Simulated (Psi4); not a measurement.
# U-r2SCAN/def2-TZVPP run of GeH3 (SMILES [GeH3])

Aim: the vertical doublet–quartet gap of GeH3 at U-r2SCAN/def2-TZVPP, from 2 runs. 

The results are computed with Psi4 1.11.

## Step 1: Starting point

GeH3 has 4 atoms, charge 0, and is taken as a doublet. SMILES: `[GeH3]`. The coordinates come from a PBE0-D4/def2-TZVP relaxation.

Bond lengths: Ge1–H2 1.539 Å, Ge1–H3 1.539 Å, Ge1–H4 1.539 Å. Angles: H2–Ge1–H3 111.1°, H2–Ge1–H4 111.1°, H3–Ge1–H4 111.1°.

## Step 2: Energy and forces at U-r2SCAN/def2-TZVPP

The input, job.in:

```
memory 2200 MB

molecule m {
  0 2
  Ge     0.40553523    -0.23791652    -0.47129770
  H      1.99366106     0.20711398     1.92430811
  H     -1.66825022    -2.22212895    -0.00018897
  H     -0.73094607     2.25293149    -1.45282144
  units bohr
  symmetry c1
}

set {
  basis                def2-TZVPP
  reference            uks
  puream               true
  e_convergence        1e-09
  d_convergence        1e-08
  scf_type             pk
  dft_radial_points    99
  dft_spherical_points 590
  maxiter              100
}

gradient("r2scan")
```

Launch:

```sh
psi4 -n 1 job.in job.out
```

job.out:

```text
[...]
  Running in c1 symmetry.
[...]
  Nuclear repulsion =   33.632092844370980
[...]
  Multiplicity = 2
[...]
  Nalpha       = 18
  Nbeta        = 17
[...]
    Number of basis functions: 90
[...]
   @UKS iter   1: -2077.00641682632613   -1.41769e+00   3.54580e-02 ADIIS/DIIS
[...]
   @UKS iter  12: -2078.73590460775904   -1.00044e-11   7.73788e-09 DIIS
[...]
   @S^2 Observed:                7.536727791E-01
[...]
    Orbital Energies [Eh]
    ---------------------
    Alpha Occupied:
       1A   -398.152151     2A    -49.590075     3A    -44.081544
       4A    -44.079174     5A    -44.079174     6A     -6.157322
       7A     -4.311722     8A     -4.306721     9A     -4.306721
      10A     -1.123586    11A     -1.122720    12A     -1.122720
      13A     -1.118807    14A     -1.118806    15A     -0.527326
      16A     -0.328129    17A     -0.328128    18A     -0.206117
    Alpha Virtual:
      19A      0.014580    20A      0.031247    21A      0.031249
      22A      0.141684    23A      0.161166    24A      0.161166
      25A      0.214735    26A      0.214737    27A      0.287824
[...]
  @UKS Final Energy: -2078.73590460775904
   => Energetics <=
    Nuclear Repulsion Energy =             33.6320928443709803
    One-Electron Energy =               -2963.3517597276204469
    Two-Electron Energy =                 931.0905830774509013
    DFT Exchange-Correlation Energy =     -80.1068208019604242
    Empirical Dispersion Energy =           0.0000000000000000
    VV10 Nonlocal Energy =                  0.0000000000000000
    Total Energy =                      -2078.7359046077590392
  UHF NO Occupations:
  HONO-2 :   16  A 1.9996938
  HONO-1 :   17  A 1.9988118
[...]
 Multipole Moments:
 ------------------------------------------------------------------------------------
     Multipole            Electronic (a.u.)      Nuclear  (a.u.)        Total (a.u.)
 ------------------------------------------------------------------------------------
 L = 1.  Multiply by 2.5417464519 to convert [e a0] to [Debye]
 Dipole X            :          0.8876324           -0.8784999            0.0091325
 Dipole Y            :         -0.5207485            0.5153921           -0.0053564
 Dipole Z            :         -1.0315773            1.0209594           -0.0106180
 Magnitude           :                                                    0.0149945
[...]
  -Total Gradient:
     Atom            X                  Y                   Z
    ------   -----------------  -----------------  -----------------
       1        0.001056639348    -0.000610107070    -0.001218468510
       2        0.000769131034     0.000284371167     0.001370326539
       3       -0.001195543718    -0.001024299930     0.000344753781
       4       -0.000686656305     0.001380473810    -0.000435542147
[...]
```

Wall time 25 s (1 thread of Intel Xeon 6975P-C (Granite Rapids), shared host); peak memory 1 GiB.

## Step 3: The quartet, same level

The input, geh3.xyz:

```xyz
4
GeH3
Ge     0.214600    -0.125900    -0.249400
H      1.055000     0.109600     1.018300
H     -0.882800    -1.175900    -0.000100
H     -0.386800     1.192200    -0.768800
```

The input, job.py:

```python
import psi4

psi4.set_memory(2200000000)
psi4.set_num_threads(1)
psi4.core.set_output_file('run.log', False)

with open('geh3.xyz') as f:
    atoms = ''.join(f.readlines()[2:])
mol = psi4.geometry('0 4\n' + atoms + 'symmetry c1\nno_reorient\nno_com')

psi4.set_options({
    'basis': 'def2-TZVPP',
    'reference': 'uks',
    'puream': True,
    'e_convergence': 1e-09,
    'd_convergence': 1e-08,
    'scf_type': 'pk',
    'dft_radial_points': 99,
    'dft_spherical_points': 590,
    'maxiter': 100,
})

energy_value, wavefunction = psi4.gradient("r2scan", return_wfn=True)
psi4.oeprop(wavefunction, "QUADRUPOLE", "MAYER_INDICES", "DIPOLE", title="R2SCAN")
print('gradient / Eh bohr^-1')
print(energy_value.np.round(6))
print(f'energy = {wavefunction.energy():.10f} Eh')
```

Launch:

```sh
python job.py
```

run.log (excerpt; [...] marks lines left out):

```text
[...]
  Running in c1 symmetry.
[...]
  Nuclear repulsion =   33.632092845179443
[...]
  Multiplicity = 4
[...]
  Nalpha       = 19
  Nbeta        = 16
[...]
    Number of basis functions: 90
[...]
   @UKS iter   1: -2076.81494630740190   -1.22622e+00   3.49461e-02 DIIS/ADIIS
[...]
   @UKS iter  21: -2078.44644422004876   -1.18234e-11   2.28777e-09 DIIS
[...]
   @S^2 Observed:                3.756167592E+00
[...]
  @UKS Final Energy: -2078.44644422004876
   => Energetics <=
    Nuclear Repulsion Energy =             33.6320928451794430
    One-Electron Energy =               -2962.0131228132340766
    Two-Electron Energy =                 930.0136790092312822
    DFT Exchange-Correlation Energy =     -80.0790932612253528
    Empirical Dispersion Energy =           0.0000000000000000
    VV10 Nonlocal Energy =                  0.0000000000000000
    Total Energy =                      -2078.4464442200487611
  UHF NO Occupations:
  HONO-2 :   17  A 1.0000000
  HONO-1 :   18  A 1.0000000
[...]
  -Total Gradient:
     Atom            X                  Y                   Z
    ------   -----------------  -----------------  -----------------
       1       -0.081792734699    -0.087311709108     0.013094934104
       2       -0.019133988405     0.003573869814    -0.013618868778
       3        0.094935758386     0.099000748775    -0.016631783802
       4        0.005830126084    -0.015183780234     0.017329131469
[...]
 Multipole Moments:
 ------------------------------------------------------------------------------------
     Multipole            Electronic (a.u.)      Nuclear  (a.u.)        Total (a.u.)
 ------------------------------------------------------------------------------------
 L = 1.  Multiply by 2.5417464519 to convert [e a0] to [Debye]
 Dipole X            :        -12.6510654           12.5715920           -0.0794734
 Dipole Y            :          7.2236442           -7.3754121           -0.1517679
 Dipole Z            :         14.5824292          -14.6102286           -0.0277993
 Magnitude           :                                                    0.1735578
 L = 2.  Multiply by 1.3450342976 to convert [e a0^2] to [Debye ang]
 Quadrupole XX       :        -29.8030652           12.5547076          -17.2483576
 Quadrupole XY       :         -0.8081715           -0.6142621           -1.4224336
[...]
```

The script printed:

```text
gradient / Eh bohr^-1
[[-0.081793 -0.087312  0.013095]
 [-0.019134  0.003574 -0.013619]
 [ 0.094936  0.099001 -0.016632]
 [ 0.00583  -0.015184  0.017329]]
energy = -2078.4464442200 Eh
```

It took 38 s on 1 thread of Intel Xeon 6975P-C (Granite Rapids), shared host; peak memory 1 GiB.

## Step 4: Results

Level: U-r2SCAN/def2-TZVPP.

```
                                        quantity           value
                           doublet: total energy  -2078.73590 Eh
                          doublet: dipole moment          0.04 D
     doublet: HOMO energy (highest over α and β)        -5.61 eV
      doublet: LUMO energy (lowest over α and β)        -3.27 eV
                                   doublet: ⟨S²⟩           0.754
               doublet: largest force on an atom      0.089 eV/Å
                           quartet: total energy  -2078.44644 Eh
                          quartet: dipole moment          0.44 D
     quartet: HOMO energy (highest over α and β)        -1.51 eV
                                   quartet: ⟨S²⟩           3.756
               quartet: largest force on an atom      7.105 eV/Å
vertical energy of the quartet above the doublet        7.877 eV
```

At this shape the quartet lies 7.88 eV (182 kcal/mol) above the doublet.
